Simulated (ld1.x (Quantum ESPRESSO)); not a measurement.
# A TM potential for neodymium, from input to tests, part 2 of 2

Task: generate the file, and judge it by its errors in other configurations, its logarithmic derivatives, its ghosts and its cutoff.

ld1.x (Quantum ESPRESSO) 7.5; LDA (PW92), scalar-relativistic. Step numbers count through all parts.

## 3. Configuration tests

Input file Nd.test.in:

```
 &input
   title='Nd', zed=60., rel=1, dft='PW', iswitch=2,
   config='[Xe] 4f4 5d0 6s1.75 6p0'
 /
 &test
   file_pseudo='Nd.UPF', nconf=10,
   configts(1)='4f4 5p6 5d0 6s1.75 6p0',
   configts(2)='4f4 5p6 5d0 6s2 6p0',
   configts(3)='4f4 5p6 5d0 6s1 6p0',
   configts(4)='4f4 5p6 5d0 6s0 6p0',
   configts(5)='4f4 5p6 5d1 6s1 6p0',
   configts(6)='4f3 5p6 5d1 6s1 6p0',
   configts(7)='4f3 5p6 5d1 6s2 6p0',
   configts(8)='4f5 5p6 5d0 6s0 6p0',
   configts(9)='4f4 5p6 5d0 6s1.75 6p0', lsdts(9)=1,
   configts(10)='4f4 5p6 5d0 6s2 6p0', lsdts(10)=1
 /
```

On the command line:

```bash
$ ld1.x < Nd.test.in > Nd.test.out
```

Nd.test.out, the pseudopotential blocks, each with the warnings that came before it:

```text
     ---------------------- Testing the pseudopotential ----------------------

     Nd
     scalar relativistic calculation

     atomic number is 60.00   valence charge is 12.00
     dft =PW   lsd =0 sic =0 latt =0  beta=0.20 tr2=1.0E-14
     mesh =1257 r(mesh) = 100.04854 xmin = -7.00 dx = 0.01250

     n l     nl             e AE (Ry)        e PS (Ry)    De AE-PS (Ry)
     4 3     4F   1( 4.00)       -0.24436       -0.24435       -0.00000
     2 1     5P   1( 6.00)       -1.73190       -1.73190        0.00000
     3 2     5D   1( 0.00)       -0.24492       -0.24492       -0.00000
     1 0     6S   1( 1.75)       -0.35131       -0.35131        0.00000
     3 1     6P   1( 0.00)       -0.16443       -0.14063       -0.02380  !

     eps = 3.1E-15  iter = 13

     Etot =  -19234.117386 Ry,   -9617.058693 Ha, -261693.498648 eV
     Etotps =  -135.941865 Ry,     -67.970933 Ha,   -1849.583300 eV

     Ekin =      87.263392 Ry,      43.631696 Ha,    1187.278932 eV
     Encl =    -114.981555 Ry,     -57.490777 Ha,   -1564.403749 eV
     Ehrt =      70.282179 Ry,      35.141089 Ha,     956.237755 eV
     Ecxc =     -72.804988 Ry,     -36.402494 Ha,    -990.562328 eV
     (Ecc =     -55.314579 Ry,     -27.657289 Ha,    -752.593181 eV)
     Epseu=    -105.700893 Ry,     -52.850446 Ha,   -1438.133911 eV

     ---------------------- End of pseudopotential test ----------------------

     ---------------------- Testing the pseudopotential ----------------------

     Nd
     [...]
     n l     nl             e AE (Ry)        e PS (Ry)    De AE-PS (Ry)
     4 3     4F   1( 4.00)       -0.14255       -0.14404        0.00150
     2 1     5P   1( 6.00)       -1.62902       -1.62987        0.00085
     3 2     5D   1( 0.00)       -0.15111       -0.15131        0.00020
     1 0     6S   1( 2.00)       -0.26713       -0.26716        0.00002
     3 1     6P   1( 0.00)       -0.09388       -0.07462       -0.01926  !

     eps = 5.8E-15  iter = 11

     Etot =  -19234.194584 Ry,   -9617.097292 Ha, -261694.548981 eV
     Etotps =  -136.019102 Ry,     -68.009551 Ha,   -1850.634163 eV
     dEtot_ae =      -0.077198 Ry
     dEtot_ps =      -0.077237 Ry,   Delta E=       0.000039 Ry

     [...]
     ---------------------- End of pseudopotential test ----------------------

     Warning: n=4, l=3 expected 0 nodes, found 1
     ---------------------- Testing the pseudopotential ----------------------

     Nd
     [...]
     n l     nl             e AE (Ry)        e PS (Ry)    De AE-PS (Ry)
     4 3     4F   1( 4.00)       -0.58186       -0.57629       -0.00557  !
     2 1     5P   1( 6.00)       -2.07189       -2.06898       -0.00290
     3 2     5D   1( 0.00)       -0.55350       -0.55275       -0.00074
     1 0     6S   1( 1.00)       -0.62104       -0.62119        0.00014
     3 1     6P   1( 0.00)       -0.39523       -0.35649       -0.03873  !

     eps = 3.8E-16  iter =  9

     Etot =  -19233.754247 Ry,   -9616.877123 Ha, -261688.557883 eV
     Etotps =  -135.578571 Ry,     -67.789286 Ha,   -1844.640437 eV
     dEtot_ae =       0.363140 Ry
     dEtot_ps =       0.363294 Ry,   Delta E=      -0.000154 Ry

     [...]
     ---------------------- End of pseudopotential test ----------------------

     ---------------------- Testing the pseudopotential ----------------------

     Nd
     [...]
     n l     nl             e AE (Ry)        e PS (Ry)    De AE-PS (Ry)
     4 3     4F   1( 4.00)       -1.09207       -1.07800       -0.01408  !
     2 1     5P   1( 6.00)       -2.58370       -2.57773       -0.00597  !
     3 2     5D   1( 0.00)       -1.00767       -1.00682       -0.00084
     1 0     6S   1( 0.00)       -0.98535       -0.98880        0.00345
     3 1     6P   1( 0.00)       -0.69814       -0.63222       -0.06592  !

     eps = 5.0E-15  iter = 10

     Etot =  -19232.946895 Ry,   -9616.473447 Ha, -261677.573301 eV
     Etotps =  -134.769915 Ry,     -67.384958 Ha,   -1833.638109 eV
     dEtot_ae =       1.170491 Ry
     dEtot_ps =       1.171950 Ry,   Delta E=      -0.001459 Ry

     [...]
     ---------------------- End of pseudopotential test ----------------------

     ---------------------- Testing the pseudopotential ----------------------

     Nd
     [...]
     n l     nl             e AE (Ry)        e PS (Ry)    De AE-PS (Ry)
     4 3     4F   1( 4.00)       -0.06315       -0.05447       -0.00869  !
     2 1     5P   1( 6.00)       -1.54688       -1.54252       -0.00436
     3 2     5D   1( 1.00)       -0.10369       -0.10318       -0.00050
     1 0     6S   1( 1.00)       -0.23862       -0.23979        0.00117
     3 1     6P   1( 0.00)       -0.08070       -0.06625       -0.01445  !

     eps = 3.5E-15  iter = 14

     Etot =  -19234.068266 Ry,   -9617.034133 Ha, -261692.830331 eV
     Etotps =  -135.891807 Ry,     -67.945903 Ha,   -1848.902223 eV
     dEtot_ae =       0.049120 Ry
     dEtot_ps =       0.050058 Ry,   Delta E=      -0.000938 Ry

     [...]
     ---------------------- End of pseudopotential test ----------------------

     Warning: n=2, l=1 expected 0 nodes, found 1
     ---------------------- Testing the pseudopotential ----------------------

     Nd
     [...]
     n l     nl             e AE (Ry)        e PS (Ry)    De AE-PS (Ry)
     4 3     4F   1( 3.00)       -0.97505       -1.06125        0.08620  !
     2 1     5P   1( 6.00)       -2.26936       -2.31721        0.04784  !
     3 2     5D   1( 1.00)       -0.64516       -0.65335        0.00819  !
     1 0     6S   1( 1.00)       -0.66310       -0.65601       -0.00709  !
     3 1     6P   1( 0.00)       -0.41987       -0.37222       -0.04765  !

     eps = 6.7E-15  iter = 20

     Etot =  -19233.579654 Ry,   -9616.789827 Ha, -261686.182435 eV
     Etotps =  -135.368830 Ry,     -67.684415 Ha,   -1841.786760 eV
     dEtot_ae =       0.537732 Ry
     dEtot_ps =       0.573035 Ry,   Delta E=      -0.035303 Ry

     [...]
     ---------------------- End of pseudopotential test ----------------------

     ---------------------- Testing the pseudopotential ----------------------

     Nd
     [...]
     n l     nl             e AE (Ry)        e PS (Ry)    De AE-PS (Ry)
     4 3     4F   1( 3.00)       -0.52367       -0.61873        0.09506  !
     2 1     5P   1( 6.00)       -1.81962       -1.87247        0.05285  !
     3 2     5D   1( 1.00)       -0.22488       -0.23523        0.01036  !
     1 0     6S   1( 2.00)       -0.29467       -0.28964       -0.00503  !
     3 1     6P   1( 0.00)       -0.10312       -0.07919       -0.02393  !

     eps = 2.0E-15  iter = 15

     Etot =  -19234.054740 Ry,   -9617.027370 Ha, -261692.646307 eV
     Etotps =  -135.837834 Ry,     -67.918917 Ha,   -1848.167882 eV
     dEtot_ae =       0.062646 Ry
     dEtot_ps =       0.104031 Ry,   Delta E=      -0.041385 Ry

     [...]
     ---------------------- End of pseudopotential test ----------------------

     BEWARE! Errors in PS-KS equations
     ---------------------- Testing the pseudopotential ----------------------

     Nd
     [...]
     n l     nl             e AE (Ry)        e PS (Ry)    De AE-PS (Ry)
     4 3     4F   1( 5.00)       -0.22864       -0.19932       -0.02932  !
     2 1     5P   1( 6.00)       -1.82102       -1.82727        0.00626  !
     3 2     5D   1( 0.00)       -0.41095       -0.43509        0.02414  !
     1 0     6S   1( 0.00)       -0.52714       -0.55671        0.02957  !
     3 1     6P   1( 0.00)       -0.32794       -0.32228       -0.00566  !

     eps = 5.1E-15  iter = 16

     Etot =  -19233.567669 Ry,   -9616.783835 Ha, -261686.019368 eV
     Etotps =  -135.344207 Ry,     -67.672103 Ha,   -1841.451743 eV
     dEtot_ae =       0.549717 Ry
     dEtot_ps =       0.597658 Ry,   Delta E=      -0.047942 Ry

     [...]
     ---------------------- End of pseudopotential test ----------------------

     ---------------------- Testing the pseudopotential ----------------------

     Nd
     [...]
     n l     nl             e AE (Ry)        e PS (Ry)    De AE-PS (Ry)
     4 3     4F   1( 4.00)       -0.30173       -0.31558        0.01385  !
     2 1     5P   1( 3.00)       -1.76797       -1.77372        0.00575  !
     3 2     5D   1( 0.00)       -0.26063       -0.26120        0.00057
     1 0     6S   1( 1.00)       -0.36067       -0.35877       -0.00189
     3 1     6P   1( 0.00)       -0.17000       -0.14457       -0.02542  !
     4 3     4F   2( 0.00)       -0.12733       -0.11193       -0.01540  !
     2 1     5P   2( 3.00)       -1.66694       -1.65672       -0.01022  !
     3 2     5D   2( 0.00)       -0.21936       -0.21753       -0.00183
     1 0     6S   2( 0.75)       -0.33702       -0.33960        0.00257
     3 1     6P   2( 0.00)       -0.15658       -0.13493       -0.02165  !

     eps = 2.1E-15  iter =  9

     Etot =  -19234.294739 Ry,   -9617.147370 Ha, -261695.911658 eV
     Etotps =  -136.147431 Ry,     -68.073716 Ha,   -1852.380167 eV
     dEtot_ae =      -0.177353 Ry
     dEtot_ps =      -0.205566 Ry,   Delta E=       0.028213 Ry

     [...]
     ---------------------- End of pseudopotential test ----------------------

     ---------------------- Testing the pseudopotential ----------------------

     Nd
     [...]
     n l     nl             e AE (Ry)        e PS (Ry)    De AE-PS (Ry)
     4 3     4F   1( 4.00)       -0.19871       -0.21367        0.01496  !
     2 1     5P   1( 3.00)       -1.66444       -1.67052        0.00608  !
     3 2     5D   1( 0.00)       -0.16366       -0.16400        0.00034
     1 0     6S   1( 1.00)       -0.27237       -0.27036       -0.00201
     3 1     6P   1( 0.00)       -0.09618       -0.07571       -0.02047  !
     4 3     4F   2( 0.00)       -0.02599       -0.01138       -0.01462  !
     2 1     5P   2( 3.00)       -1.56513       -1.55536       -0.00977  !
     3 2     5D   2( 0.00)       -0.13068       -0.12899       -0.00169
     1 0     6S   2( 1.00)       -0.25854       -0.26091        0.00238
     3 1     6P   2( 0.00)       -0.09057       -0.07265       -0.01792  !

     eps = 4.4E-16  iter = 13

     Etot =  -19234.369113 Ry,   -9617.184557 Ha, -261696.923572 eV
     Etotps =  -136.222448 Ry,     -68.111224 Ha,   -1853.400828 eV
     dEtot_ae =      -0.251727 Ry
     dEtot_ps =      -0.280583 Ry,   Delta E=       0.028856 Ry

     [...]
     ---------------------- End of pseudopotential test ----------------------
```

1 test gave no usable energy difference (4f5 5p6 5d0 6s0 6p0).

Excitation and ionisation energies from 4f4 5p6 5d0 6s1.75 6p0, with the error of the potential. Spin-polarised rows fill open shells by Hund's rule and count from the unpolarised reference. A star marks tests that logged a warning.

```csv
valence configuration,charge,ΔE all-electron (eV),error AE − PS (meV)
4f4 5p6 5d0 6s2 6p0,0,-1.050,+0.5
4f4 5p6 5d0 6s1 6p0 *,+1,4.941,-2.1
4f4 5p6 5d0 6s0 6p0,+2,15.925,-20
4f4 5p6 5d1 6s1 6p0,0,0.668,-13
4f3 5p6 5d1 6s1 6p0 *,+1,7.316,-480
4f3 5p6 5d1 6s2 6p0,0,0.852,-563
4f4 5p6 5d0 6s1.75 6p0 (spin-polarised),+0.25,-2.413,+384
4f4 5p6 5d0 6s2 6p0 (spin-polarised),0,-3.425,+393
```

## 4. Does it scatter like the atom?

Taken from the files of the generation run. The phase is arctan(r·u′/u) with u = r·R, unwrapped, with energies in Ry. A pole is an energy at which the radial function vanishes at the test radius. The pseudo phase is shifted by a multiple of π to meet the all-electron one at the reference energy. Levels narrower than the energy grid can be missing from the poles. The last column is the largest difference on the grid between −1 and +1 Ry.

| channel | radius (bohr) | reference (Ry) | poles AE | poles PS | window around the reference with phases within 0.05 rad (Ry) | largest difference near zero (rad) |
| --- | --- | --- | --- | --- | --- | --- |
| s | 3.85 | -0.35 | -3.08, 0.73 | 0.64, 3.09 | -3.0 to 1.1 | 0.027 |
| p | 3.85 | -1.73 | -1.70, 1.52 | -1.70, 2.37 | below -0.6 | 0.947 |
| d | 3.85 | -0.24 | 0.07, 3.01 | 0.08, 3.95 | below 0.6 | 0.084 |
| f | 3.85 | -0.24 | -0.23, 1.91 | -0.22, 3.05 | below 0.1 | 0.898 |

Phases (rad) along the scan:

```csv
E (Ry),p AE,p PS,f AE,f PS
-4.00,1.431,1.432,1.445,1.445
-3.52,1.420,1.421,1.438,1.438
-3.04,1.405,1.406,1.428,1.429
-2.56,1.383,1.385,1.417,1.417
-2.08,1.338,1.341,1.402,1.403
-1.60,-1.716,-1.712,1.382,1.384
-1.12,-1.829,-1.817,1.352,1.356
-0.64,-1.950,-1.910,1.299,1.308
-0.16,-2.343,-2.126,-1.811,-1.790
0.32,-3.985,-3.039,-2.092,-1.989
0.80,-4.526,-4.249,-3.304,-2.405
1.28,-4.670,-4.532,-4.458,-3.833
1.76,-4.749,-4.638,-4.675,-4.430
2.24,-4.819,-4.699,-4.788,-4.595
2.72,-4.918,-4.745,-4.923,-4.675
3.20,-5.184,-4.788,-5.429,-4.728
3.68,-6.815,-4.841,-7.398,-4.774
4.16,-7.573,-4.929,-7.699,-4.827
4.64,-7.720,-5.172,-7.790,-4.910
```

## 5. Plane-wave convergence, by spherical Bessel functions

This step uses the generator's waves and projectors in a separate script. Basis: spherical Bessel functions vanishing at 20 bohr, q² up to the cutoff; potential fixed at the reference.

All-electron valence levels (Ry): 5p -1.7319, 6p -0.1644, 5d -0.2449, 4f -0.2444, 6s -0.3513. The lowest levels of each channel (Ry) by cutoff; the last column sums, over occupied levels, occupation times the distance from the level at 400 Ry. A positive value at high cutoff is not a bound level.

```csv
cutoff (Ry),p #1,p #2,d #1,f #1,s #1,Σ f·Δε (mRy)
8,-1.7022,-0.1404,-0.2172,0.0534,-0.3511,1369.9
18,-1.7311,-0.1406,-0.2449,0.0534,-0.3513,1196.2
30,-1.7319,-0.1406,-0.2449,0.0534,-0.3513,1191.2
50,-1.7319,-0.1406,-0.2449,0.0534,-0.3513,1191.0
70,-1.7319,-0.1406,-0.2449,0.0532,-0.3513,1190.4
110,-1.7319,-0.1406,-0.2449,-0.2105,-0.3513,135.6
140,-1.7319,-0.1406,-0.2449,-0.2424,-0.3513,7.7
160,-1.7319,-0.1406,-0.2449,-0.2440,-0.3513,1.3
200,-1.7319,-0.1406,-0.2449,-0.2441,-0.3513,0.9
260,-1.7319,-0.1406,-0.2449,-0.2444,-0.3513,0.0
400,-1.7319,-0.1406,-0.2449,-0.2444,-0.3513,0.0
```

The sum stays within 10 mRy from 140 Ry and within 1 mRy from 200 Ry. The sum leaves out empty levels, which can need more. Ghost test: no level below the all-electron spectrum of its channel (p, d, f, s tested).

## 6. Results

What follows sums up all 2 parts.

| quantity | value |
| --- | --- |
| cutoffs for 10 and 1 mRy, occupied levels | 140 Ry and 200 Ry |
| bound ghosts | none found |
| largest test error (AE − PS), unpolarised tests | -563 meV, for 4f3 5p6 5d1 6s2 6p0 (1 test unsolved) |
| largest phase difference near zero energy, channels read | 0.947 rad |

**Reading.** By total energies transferability is poor: the largest error is 563 meV on 0.9 eV, for 4f3 5p6 5d1 6s2 6p0. Of the tests 1 gave no usable energy difference, which is a warning in itself. It counts as very hard, with 140 Ry needed at the looser tolerance. The slowest occupied level is 4f: taken alone it needs 160 Ry to come within 1 mRy, against 18 Ry for 5p. It is free of bound ghosts as far as tested. Of the channels read, p scatters worst near zero energy, by up to 0.95 rad. These are tests on the free atom; a crystal test is still owed.

Cost: the calculation behind this took 2.4 s of wall time on one thread (processor not recorded).
